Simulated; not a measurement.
# P7Ru: from a guess to a relaxed structure, part 2 of 3

Where does this trial cell of P7Ru go when cell and atoms are let free?

DFT PBE, scalar-relativistic, plane waves, PAW.

### 4 Spin check on a coarse mesh

Contents of input.yaml:

```yaml
crystal:
  lattice:
    - [4.5634278637, 0.0, 0.0]
    - [0.0, 4.5634278637, 0.0]
    - [0.0, 0.0, 8.8684607315]
  atoms:
    - { symbol: P, position: [0.0, 0.5, 0.5] }
    - { symbol: P, position: [0.5, 0.0, 0.5] }
    - { symbol: P, position: [0.0, 0.0, 0.2362441252] }
    - { symbol: P, position: [0.0, 0.0, 0.7637558748] }
    - { symbol: P, position: [0.0, 0.0, 0.0] }
    - { symbol: P, position: [0.0, 0.0, 0.5] }
    - { symbol: P, position: [0.5, 0.5, 0.0] }
    - { symbol: Ru, position: [0.5, 0.5, 0.5], spin: 1.0 }
basis:
  ecutwfc: 420
kpoints:
  mp_grid: { grid: [4, 4, 2] }
hamiltonian:
  xc: pbe
scf:
  occupations: { method: gaussian, width: 0.1 }
  lower_state_search: "off"
output:
  forces: true
  stress: true
  eigenvalues: true
  populations: true
magnetization:
  spin_polarized: true
```

Command:

```console
$ dft run input.yaml --threads 1 --pin off --max-ram 2560MiB --backend cpu --events-out ev --progress --plain --runs-dir out
```

Output (excerpt; [...] marks lines left out):

```text
[...]
SCF converged after 57 iterations
Magnetization: 2.8113 μB (26.9056 up, 24.0944 down)
Absolute magnetization: 2.9676 μB (∫|ρ↑−ρ↓|, with the PAW one-centre terms)
Spin contamination: 0.0968 ħ² per cell (⟨S²⟩ above its minimum at these occupations)
[...]
Free energy (F): -11159.808426 eV
[...]
E sigma→0 (E₀):  -11159.796165 eV
Entropy (-TS):   -0.024523 eV (-3.065 meV/atom)
Fermi energy:    5.506760 eV
[...]
  P = ⅓ Tr σ = 1.3633 GPa (13.633 kbar)
--- Band table (eV; the first three rows and the last of 24) ---
[...]
--- Löwdin populations: 8 sites ---
  site symbol       q [e]    m [muB]
     0      P      4.9817     0.0062
     1      P      4.9817     0.0062
     2      P      5.0466     0.1643
     3      P      5.0466     0.1643
     4      P      4.7940    -0.1010
     5      P      4.5727    -0.0017
     6      P      4.9822     1.8500
     7     Ru     15.9492     0.7048
  spilling = 0.012651 (of n_electrons = 51.000000)
```

It took 51 s on 1 thread of Intel Xeon 6975P-C (Granite Rapids), shared host; peak memory 0.73 GiB.

Per atom:

```
atom  moment in the atom's sphere (μB)  Löwdin electrons
  P1                              0.00              4.98
  P2                              0.00              4.98
  P3                              0.07              5.05
  P4                              0.07              5.05
  P5                             -0.02              4.79
  P6                              0.00              4.57
  P7                              1.40              4.98
 Ru8                              0.52             15.95
```

The Löwdin counts miss 0.65 of the 51 electrons, which the atomic orbitals do not span, so they are no charges.

The same cell is solved with trial moments on Ru. The largest site moment that stays is 1.40 μB and the cell's total 2.81 μB. The workflow keeps spin only above 0.25 μB on a site, so spin is kept from here on.

### 5 Final relaxation

The end of the coarse run is made exact in the group found at a tolerance of 0.06 Å and reduced to its primitive cell.

Contents of input.yaml:

```yaml
crystal:
  lattice:
    - [4.5634278637, 0.0, 0.0]
    - [0.0, 4.5634278637, 0.0]
    - [0.0, 0.0, 8.8684607315]
  atoms:
    - { symbol: P, position: [0.0, 0.5, 0.5] }
    - { symbol: P, position: [0.5, 0.0, 0.5] }
    - { symbol: P, position: [0.0, 0.0, 0.2362441252] }
    - { symbol: P, position: [0.0, 0.0, 0.7637558748] }
    - { symbol: P, position: [0.0, 0.0, 0.0] }
    - { symbol: P, position: [0.0, 0.0, 0.5] }
    - { symbol: P, position: [0.5, 0.5, 0.0], spin: 1.54 }
    - { symbol: Ru, position: [0.5, 0.5, 0.5], spin: 0.57 }
basis:
  ecutwfc: 420
kpoints:
  mp_grid: { grid: [8, 8, 4] }
hamiltonian:
  xc: pbe
scf:
  occupations: { method: gaussian, width: 0.1 }
output:
  forces: true
  stress: true
  eigenvalues: true
  populations: true
  write_density: true
  write_potential: true
  elf: true
  volumetric_format: npy
magnetization:
  spin_polarized: true
relax:
  adjacent_minimum: "off"
  f_tol: 0.01
  max_steps: 80
  cell: { stress_tol: 0.05 }
```

Command:

```console
$ dft run input.yaml --threads 1 --pin off --max-ram 2560MiB --backend cpu --events-out ev --progress --plain --runs-dir out
```

Output:

```text
Warning: RAYON_NUM_THREADS=1 ignored (pool sized by the plan → 1); use --threads N
[... 9 set-up lines as earlier in the session ...]
Crystal: 8 atoms, lattice volume = 184.685 Å³
Basis set: ecut = 420 eV, 3645 PW (Γ), exchange–correlation on 64×64×120 points (8 copies of the dense FFT grid, shifted against one another)
Bands: 35, of which v1, the nominal top of the filled ones, is band 26 counted from 1 (25 counted from 0)
[... 1 set-up line as earlier in the session ...]
Space group: P4/mmm (ITA 123), of the structure as read, at distance tolerance 5.7e-5 Å
Magnetic group: BNS 123.339 (UNI 999), of the structure as read, at distance tolerance 5.7e-5 Å
k-points: 45 of 256
[... 5 set-up lines as earlier in the session ...]
Starting moments: Σ|m| = 2.11 μB on 2 of 8 sites
[... 2 set-up lines as earlier in the session ...]
SCF iter   1: F=—  HF=-11160.788683 eV  |F-HF|=—  |Δ(HF+E_count)|=         —  Δρ=2.06e-2 (↑2.06e-2 ↓2.05e-2)  dr2=4.00e0  dr2_m=2.67e-2  M=1.998 μB ∫|m|=2.100 μB  β_m=0.30  ethr=3.10e-3  ⟨swp⟩=10.4  Hψ=18744  notcnv=0
Mixer restart at iter 1: flushing history
preconditioner: auto → Kerker (q_TF=auto, 2.202 Å⁻¹)  [metal: Δε(μ)=0.007 eV  Ē_g=7.197 eV  σ=0.100 eV  W_gap=0.04  n_scr=38 (ndim 8)  ℏωp=17.9 eV  f_vac=0.000  D(μ)=7.56/eV (n_scr^D=54)]
spin=Collinear: Kerker preconditioning applied to the charge; magnetization (m = ρ↑ − ρ↓) channel mixes plain (no charge-response kernel on spin).
SCF iter   2: F=—  HF=-11159.934849 eV  |F-HF|=—  |Δ(HF+E_count)|=   8.54e-1  Δρ=1.28e-2 (↑1.28e-2 ↓1.28e-2)  dr2=1.77e0  dr2_m=1.66e-2  M=1.994 μB ∫|m|=2.117 μB  β_m=0.48  ethr=3.10e-3  ⟨swp⟩=2.0  Hψ=5311  notcnv=0  defer=91
SCF iter   3: F=—  HF=-11159.643368 eV  |F-HF|=—  |Δ(HF+E_count)|=   2.91e-1  Δρ=5.59e-3 (↑5.29e-3 ↓5.59e-3)  dr2=7.03e-1  dr2_m=2.80e-3  M=1.992 μB ∫|m|=2.140 μB  β_m=0.74  ethr=3.10e-3  ⟨swp⟩=2.6  Hψ=4947  notcnv=0  defer=160
SCF iter   4: F=—  HF=-11159.575861 eV  |F-HF|=—  |Δ(HF+E_count)|=   6.75e-2  Δρ=2.53e-3 (↑2.53e-3 ↓2.34e-3)  dr2=4.75e-2  dr2_m=1.16e-3  M=2.082 μB ∫|m|=2.223 μB  β_m=0.87  ethr=1.38e-3  ⟨swp⟩=2.4  Hψ=5174  notcnv=0  defer=160
SCF iter   5: F=—  HF=-11159.607628 eV  |F-HF|=—  |Δ(HF+E_count)|=         —  Δρ=1.58e-3 (↑1.58e-3 ↓1.11e-3)  dr2=1.30e-2  dr2_m=1.87e-3  M=2.246 μB ∫|m|=2.385 μB  β_m=0.87  ethr=9.32e-5  ⟨swp⟩=2.4  Hψ=6020  notcnv=0  defer=159
Mixer restart at iter 5: flushing history
SCF iter   6: F=—  HF=-11159.610364 eV  |F-HF|=—  |Δ(HF+E_count)|=   2.74e-3  Δρ=8.96e-4 (↑7.50e-4 ↓8.96e-4)  dr2=5.89e-3  dr2_m=7.45e-4  M=2.322 μB ∫|m|=2.466 μB  β_m=0.93  ethr=2.56e-5  ⟨swp⟩=2.1  Hψ=4659  notcnv=0  defer=159
SCF iter   7: F=—  HF=-11159.610338 eV  |F-HF|=—  |Δ(HF+E_count)|=   2.55e-5  Δρ=6.49e-4 (↑6.49e-4 ↓6.02e-4)  dr2=4.59e-3  dr2_m=3.87e-5  M=2.366 μB ∫|m|=2.521 μB  β_m=0.76  ethr=1.15e-5  ⟨swp⟩=2.1  Hψ=5271  notcnv=0  defer=159
SCF iter   8: F=—  HF=-11159.610673 eV  |F-HF|=—  |Δ(HF+E_count)|=   3.35e-4  Δρ=2.15e-4 (↑1.80e-4 ↓2.15e-4)  dr2=1.02e-3  dr2_m=1.44e-5  M=2.374 μB ∫|m|=2.530 μB  β_m=0.88  ethr=8.99e-6  ⟨swp⟩=2.1  Hψ=4641  notcnv=0  defer=157
SCF iter   9: F=—  HF=-11159.610893 eV  |F-HF|=—  |Δ(HF+E_count)|=   2.20e-4  Δρ=1.19e-4 (↑1.19e-4 ↓1.19e-4)  dr2=3.45e-4  dr2_m=9.91e-6  M=2.373 μB ∫|m|=2.531 μB  β_m=0.94  ethr=2.00e-6  ⟨swp⟩=1.9  Hψ=3724  notcnv=0  defer=158
SCF iter  10: F=—  HF=-11159.610909 eV  |F-HF|=—  |Δ(HF+E_count)|=   1.54e-5  Δρ=7.83e-5 (↑7.46e-5 ↓7.83e-5)  dr2=7.93e-5  dr2_m=2.03e-6  M=2.388 μB ∫|m|=2.548 μB  β_m=0.90  ethr=6.76e-7  ⟨swp⟩=2.1  Hψ=4827  notcnv=0  defer=158
SCF iter  11: F=—  HF=-11159.610973 eV  |F-HF|=—  |Δ(HF+E_count)|=   6.41e-5  Δρ=3.90e-5 (↑1.90e-5 ↓3.90e-5)  dr2=9.68e-6  dr2_m=4.63e-7  M=2.392 μB ∫|m|=2.552 μB  β_m=0.95  ethr=1.56e-7  ⟨swp⟩=2.2  Hψ=4805  notcnv=0  defer=158
SCF iter  12: F=—  HF=-11159.610974 eV  |F-HF|=—  |Δ(HF+E_count)|=   8.97e-7  Δρ=1.18e-5 (↑1.18e-5 ↓8.59e-6)  dr2=8.47e-7  dr2_m=9.32e-8  M=2.392 μB ∫|m|=2.553 μB  β_m=0.98  ethr=1.90e-8  ⟨swp⟩=2.2  Hψ=4866  notcnv=0  defer=158
SCF iter  13: F=—  HF=-11159.610974 eV  |F-HF|=—  |Δ(HF+E_count)|=   4.90e-7  Δρ=4.14e-6 (↑2.96e-6 ↓4.14e-6)  dr2=1.03e-7  dr2_m=9.43e-9  M=2.393 μB ∫|m|=2.554 μB  β_m=0.94  ethr=1.66e-9  ⟨swp⟩=2.2  Hψ=5252  notcnv=0  defer=158
SCF iter  14: F=—  HF=-11159.610974 eV  |F-HF|=—  |Δ(HF+E_count)|=   4.26e-8  Δρ=2.66e-6 (↑1.80e-6 ↓2.66e-6)  dr2=7.37e-8  dr2_m=3.19e-9  M=2.393 μB ∫|m|=2.554 μB  β_m=0.97  ethr=2.02e-10  ⟨swp⟩=2.5  Hψ=5332  notcnv=0  defer=158
SCF iter  15: F=—  HF=-11159.610974 eV  |F-HF|=—  |Δ(HF+E_count)|=   6.14e-9  Δρ=1.00e-6 (↑6.98e-7 ↓1.00e-6)  dr2=5.16e-9  dr2_m=6.01e-10  M=2.393 μB ∫|m|=2.554 μB  β_m=0.98  ethr=1.45e-10  ⟨swp⟩=2.0  Hψ=4393  notcnv=0  defer=158
SCF iter  16: F=-11159.610974 eV  HF=-11159.610974 eV  |F-HF|=3.09e-9  |Δ(HF+E_count)|=   3.97e-9  Δρ=5.22e-7 (↑4.34e-7 ↓5.22e-7)  dr2=3.70e-9  dr2_m=9.88e-11  M=2.394 μB ∫|m|=2.554 μB  ethr=1.01e-11  ⟨swp⟩=16.4  Hψ=26247  notcnv=0
SCF 1 converged in 16 iterations: F = -11159.610974 eV  dr2 = 3.70e-9
relax step   1: F+E_penalty+E_count = -11159.61097408 eV  Δ(F+E_penalty+E_count) = +0.000e0 eV  max|allowed force component| = 7.677e-2 eV/Å  Δτ_max = 0.0000 Å  P = +1.555 GPa  Ω = 184.685 Å³  (16 SCF iters, dr2 threshold 1.00e-7 eV, accepted)
[... 21 lines left out ...]
relax step   2: F+E_penalty+E_count = -11159.62965581 eV  Δ(F+E_penalty+E_count) = -1.868e-2 eV  max|allowed force component| = 2.829e-2 eV/Å  Δτ_max = 0.0001 Å  P = +0.665 GPa  Ω = 187.454 Å³  energy of the carried Pulay correction = -4.003e-4 eV  (11 SCF iters, dr2 threshold 8.00e-7 eV, accepted)
[... 17 lines left out ...]
relax step   3: F+E_penalty+E_count = -11159.63448450 eV  Δ(F+E_penalty+E_count) = -4.829e-3 eV  max|allowed force component| = 1.794e-2 eV/Å  Δτ_max = 0.0017 Å  P = +0.022 GPa  Ω = 189.720 Å³  energy of the carried Pulay correction = -7.236e-4 eV  (10 SCF iters, dr2 threshold 8.00e-7 eV, accepted)
[... 15 lines left out ...]
relax step   4: F+E_penalty+E_count = -11159.63473594 eV  Δ(F+E_penalty+E_count) = -2.514e-4 eV  max|allowed force component| = 1.216e-2 eV/Å  Δτ_max = 0.0056 Å  P = +0.012 GPa  Ω = 189.933 Å³  energy of the carried Pulay correction = -7.538e-4 eV  (10 SCF iters, dr2 threshold 5.36e-8 eV, accepted)
[... 16 lines left out ...]
relax step   5: F+E_penalty+E_count = -11159.63485287 eV  Δ(F+E_penalty+E_count) = -1.169e-4 eV  max|allowed force component| = 1.125e-3 eV/Å  Δτ_max = 0.0009 Å  P = -0.008 GPa  Ω = 190.099 Å³  energy of the carried Pulay correction = -7.773e-4 eV  (10 SCF iters, dr2 threshold 3.92e-8 eV, accepted)
[... 17 lines left out ...]
relax step   6: F+E_penalty+E_count = -11159.63572761 eV  Δ(F+E_penalty+E_count) = -8.747e-4 eV  max|allowed force component| = 1.110e-3 eV/Å  Δτ_max = 0.0000 Å  P = -0.000 GPa  Ω = 190.099 Å³  stress off target by 8.42e-4 GPa  SCF on the basis re-selected at this cell (its energy is not comparable with the rows above)  (11 SCF iters)
basis re-selected at this cell: Δ(F+E_penalty+E_count) = -8.747e-4 eV, ΔP = +0.008 GPa vs the last step (what re-selecting the basis moved, of the pressure what is left beyond the Pulay correction that the steps carried, after the strain that the cell walked since its last selection, with what the two solves' SCF thresholds leave and, on support functions, any second-order correction that the steps lacked; it is no measure of the basis error at this ecutwfc). The dense FFT grid was sized anew with the basis: this SCF ran on 32×32×64 points, the steps before it on 32×32×60, so part of this shift can come from that change (see relax.cell in the input reference). This SCF's stress stands 8.42e-4 GPa from its target on what of the cell is left free (relax.cell.stress_tol is 5.00e-2 GPa) and its largest allowed force component is 1.11e-3 eV/Å (relax.f_tol is 1.00e-2 eV/Å): within both
SCF converged after 11 iterations
Magnetization: 2.5225 μB (26.7612 up, 24.2388 down)
Absolute magnetization: 2.6895 μB (∫|ρ↑−ρ↓|, with the PAW one-centre terms)
Spin contamination: 0.1659 ħ² per cell (⟨S²⟩ above its minimum at these occupations)
Per-site moments (μB) at R_I (Å): [(-0.0038418353006106336, 0.9483795056502424), (-0.0038418353006107455, 0.9483795056502424), (0.041611593867976596, 0.8726623095996676), (0.041611593867976575, 0.8726623095996676), (-0.024741816180269004, 0.8726623095996676), (0.0012705166927988807, 0.9483795056502424), (1.3757109776911038, 1.3412111591672642), (0.4655029999413801, 0.9483795056502424)]
Free energy (F): -11159.635728 eV
Harris-Foulkes:  -11159.635728 eV  (|F-HF|=1.82e-11)
Internal energy: -11159.598481 eV  (E = F + TS)
E sigma→0 (E₀):  -11159.617105 eV
Entropy (-TS):   -0.037246 eV (-4.656 meV/atom)
Fermi energy:    5.211409 eV
--- Per-component energies (eV) ---
  E_band       = -345.778662
  E_kinetic    = 997.189034
  E_local      = -4444.928401  (includes V_loc(G=0)·N_el)
  E_nonlocal   = 582.234393
  E_hartree    = 1723.879217
  E_xc         = -611.495352
  E_vxc        = -652.010751  (∫ρ·V_xc dr)
  E_paw        = -7446.966603  (= ΣΔE_a)
  E_vpaw       = -276.020942  (= ΣTr[D̂ρ^β])
  E_aug_tail   = -0.000162  (compensation charges beyond the density's cutoff)
  E_ewald      = -1959.510607
  E_smearing   = -0.037246  (= −TS)
  E_closure    = -0.000000  (closes the sum)
  Σ components = -11159.635728   (vs F -11159.635728, Δ=0.00e0)
--- Forces (eV/Å), atoms counted from 1 ---
  atom   1  P      0.00000000    -0.00000000     0.00000000
  atom   2  P     -0.00000000     0.00000000     0.00000000
  atom   3  P      0.00000000     0.00000000    -0.00111003
  atom   4  P     -0.00000000     0.00000000     0.00111003
  atom   5  P      0.00000000    -0.00000000     0.00000000
  atom   6  P     -0.00000000    -0.00000000     0.00000000
  atom   7  P      0.00000000     0.00000000     0.00000000
  atom   8  Ru     0.00000000     0.00000000     0.00000000
  max |Σ_I F_I| component: 2.17e-19 eV/Å
--- Stress (GPa, compression-positive) ---
       -0.000231       0.000000       0.000000
        0.000000      -0.000231       0.000000
        0.000000       0.000000      -0.000842
  P = ⅓ Tr σ = -0.0004 GPa (-0.004 kbar)
--- Band table (eV; the first three rows and the last of 90) ---
  k-point 0 ↑: bands = ["-67.0190", "-37.1692", "-37.1692", "-36.9571", "-9.4883", "-7.1453", "-5.5046", "-4.8342", "-4.2705", "-2.4074", "-1.4975", "-1.4975", "-1.0713", "-0.1194", "2.3099", "2.3099", "2.6688", "3.3862", "3.3862", "3.7647", "4.1364", "4.6732", "4.7219", "4.7219", "4.8163", "4.8163", "4.8473", "5.0688", "5.4810", "5.4810", "7.0232", "7.2659", "7.5769", "7.5769", "9.4877"]
[... 3 lines left out ...]
--- Relaxed structure (5 steps of the walk, 5 accepted, 1 SCFs on fresh bases) ---
  F+E_penalty+E_count = -11159.63572761 eV   max|allowed force component| = 1.110e-3 eV/Å   (the final SCF, on the basis selected at the relaxed cell)
  cell:  # Å, volume = 190.0992 Å³
    - [4.598203663758751, -3.3277746738449118e-34, 0.0]
    - [-3.3277746738449118e-34, 4.598203663758751, 0.0]
    - [0.0, 0.0, 8.990914776944102]
  atoms:
    - { symbol: P, position: [-7.387043304410664e-35, 0.5, 0.5] }
    - { symbol: P, position: [0.5, 1.0527067988597433e-35, 0.5] }
    - { symbol: P, position: [1.0711888965701944e-35, -1.0590177590535558e-35, 0.23529808094654614] }
    - { symbol: P, position: [1.0547031230026838e-35, -1.058502578629571e-35, 0.7647019190534539] }
    - { symbol: P, position: [9.494388828720093e-35, -1.0605633003255099e-35, 0.0] }
    - { symbol: P, position: [-7.352011035579705e-35, 1.0557978814036514e-35, 0.5] }
    - { symbol: P, position: [0.5, 0.5, 0.0] }
    - { symbol: Ru, position: [0.5, 0.5, 0.5] }
--- Löwdin populations: 8 sites ---
  site symbol       q [e]    m [muB]
     0      P      4.9611     0.0054
     1      P      4.9611     0.0054
     2      P      5.0623     0.0880
     3      P      5.0623     0.0880
     4      P      4.8033    -0.1020
     5      P      4.6109    -0.0030
     6      P      4.9636     1.7955
     7     Ru     15.9547     0.6348
  spilling = 0.012170 (of n_electrons = 51.000000)
```

It took 2.9 min on 1 thread of Intel Xeon 6975P-C (Granite Rapids), shared host; peak memory 0.86 GiB.

Relaxation path:

```
step  energy from step 1 (eV/cell)  largest force component (eV/Å)  pressure (GPa)  volume (Å³)
   1                        0.0000                          0.0768            1.55       184.68
   2                       -0.0187                          0.0283            0.67       187.45
   3                       -0.0235                          0.0179            0.02       189.72
   4                       -0.0238                          0.0122            0.01       189.93
   5                       -0.0239                          0.0011           -0.01       190.10
   6                       -0.0248                          0.0011            0.00       190.10
```

Step 1 is the start. Step 6 repeats the geometry before it on a plane-wave basis chosen anew for that cell, so its energy need not be comparable with the rows above.

|  | before | after | change |
| --- | --- | --- | --- |
| a (Å) | 4.563 | 4.598 | +0.8 % |
| b (Å) | 4.563 | 4.598 | +0.8 % |
| c (Å) | 8.868 | 8.991 | +1.4 % |
| volume (Å³/atom) | 23.09 | 23.76 | +2.9 % |
| shortest distance (Å) | 2.095 | 2.116 | +1.0 % |
| space group (0.01 Å) | P4/mmm | P4/mmm | same |

Forces and stress were held to the start's 16 operations: a distortion of lower symmetry was not tested.

Per atom:

```
atom  moment in the atom's sphere (μB)  Löwdin electrons
  P1                              0.00              4.96
  P2                              0.00              4.96
  P3                              0.04              5.06
  P4                              0.04              5.06
  P5                             -0.02              4.80
  P6                              0.00              4.61
  P7                              1.38              4.96
 Ru8                              0.47             15.95
```

The Löwdin counts miss 0.62 of the 51 electrons, which the atomic orbitals do not span, so they are no charges.

Density in a lattice plane of the grid's cell (edges 4.60 and 4.60 Å, at 0.500 of the third edge), which holds P and Ru.

Values in e/Å³, 12 rows by 12 columns:
```
0.40 0.61 0.61 0.48 0.64 0.65 0.49 0.65 0.64 0.48 0.61 0.61
0.74 0.61 0.38 0.29 0.43 0.70 0.83 0.70 0.43 0.29 0.38 0.61
0.61 0.48 0.29 0.23 0.33 0.56 0.68 0.56 0.33 0.23 0.29 0.48
0.72 0.64 0.43 0.33 0.57 1.54 2.23 1.54 0.57 0.33 0.43 0.64
0.39 0.65 0.70 0.56 1.54 5.59 7.61 5.59 1.54 0.56 0.70 0.65
0.06 0.49 0.83 0.68 2.23 7.61 9.93 7.61 2.23 0.68 0.83 0.49
0.39 0.65 0.70 0.56 1.54 5.59 7.61 5.59 1.54 0.56 0.70 0.65
0.72 0.64 0.43 0.33 0.57 1.54 2.23 1.54 0.57 0.33 0.43 0.64
0.61 0.48 0.29 0.23 0.33 0.56 0.68 0.56 0.33 0.23 0.29 0.48
0.74 0.61 0.38 0.29 0.43 0.70 0.83 0.70 0.43 0.29 0.38 0.61
0.40 0.61 0.61 0.48 0.64 0.65 0.49 0.65 0.64 0.48 0.61 0.61
0.05 0.40 0.74 0.61 0.72 0.39 0.06 0.39 0.72 0.61 0.74 0.40
```
Columns run along the first of these edges and rows up along the second, over one cell in 12 and 12 even steps from the bottom left corner. Atoms in the plane (fractional): P at (1.00, 0.50), P at (0.50, 0.00), P at (1.00, 0.00), Ru at (0.50, 0.50).

ELF in the same plane.

Ten even steps from '0' (0.00) to '9' (0.83):
```
003799889730003798899730
346887778875457887778864
988764457899999875446788
998643235788888753234689
987532223444444432223578
998753222333333322235789
888875333456665433357888
347997434687778643479974
004898435776567753489840
002898435774347753489820
004898435776567753489840
347997434687778643479974
888875333456665433357888
998753222333333322235789
987532223444444432223578
998643235788888753234689
988764457899999875446788
346887778875457887778864
003799889730003798899730
001799999610001699999710
```
Columns run along the first of these edges and rows up along the second, over one cell in 24 and 20 even steps from the bottom left corner. Atoms in the plane (fractional): P at (1.00, 0.50), P at (0.50, 0.00), P at (1.00, 0.00), Ru at (0.50, 0.50).

Both are smooth fields of the valence electrons: close to the nuclei they are not physical.

Spin density (up less down) in a lattice plane of the grid's cell (edges 4.60 and 4.60 Å, at 0.500 of the third edge), which holds P and Ru.

Values in e/Å³, 12 rows by 12 columns:
```
0.00 0.00 0.00 0.00 0.00 0.00 0.00 0.00 0.00 0.00 0.00 0.00
0.00 0.00 0.00 0.00 0.00 0.00 0.00 0.00 0.00 0.00 0.00 0.00
0.00 0.00 0.00 0.00 0.00 0.00 0.00 0.00 0.00 0.00 0.00 0.00
0.00 0.00 0.00 0.00 0.01 0.05 0.08 0.05 0.01 0.00 0.00 0.00
0.00 0.00 0.00 0.00 0.05 0.16 0.17 0.16 0.05 0.00 0.00 0.00
0.00 0.00 0.00 0.00 0.08 0.17 0.28 0.17 0.08 0.00 0.00 0.00
0.00 0.00 0.00 0.00 0.05 0.16 0.17 0.16 0.05 0.00 0.00 0.00
0.00 0.00 0.00 0.00 0.01 0.05 0.08 0.05 0.01 0.00 0.00 0.00
0.00 0.00 0.00 0.00 0.00 0.00 0.00 0.00 0.00 0.00 0.00 0.00
0.00 0.00 0.00 0.00 0.00 0.00 0.00 0.00 0.00 0.00 0.00 0.00
0.00 0.00 0.00 0.00 0.00 0.00 0.00 0.00 0.00 0.00 0.00 0.00
0.00 0.00 0.00 0.00 0.00 0.00 0.00 0.00 0.00 0.00 0.00 0.00
```
Columns run along the first of these edges and rows up along the second, over one cell in 12 and 12 even steps from the bottom left corner. Atoms in the plane (fractional): P at (1.00, 0.50), P at (0.50, 0.00), P at (1.00, 0.00), Ru at (0.50, 0.50).

Maxima of ELF outside the ion cores: 0.91 beside P, off the lines to its neighbours, 1.0 Å from P; 0.85 on the P–Ru line, 0.8 Å from P; 0.84 on the P–P line, 0.8 Å from P.

(Part 2 of 3 ends here.)
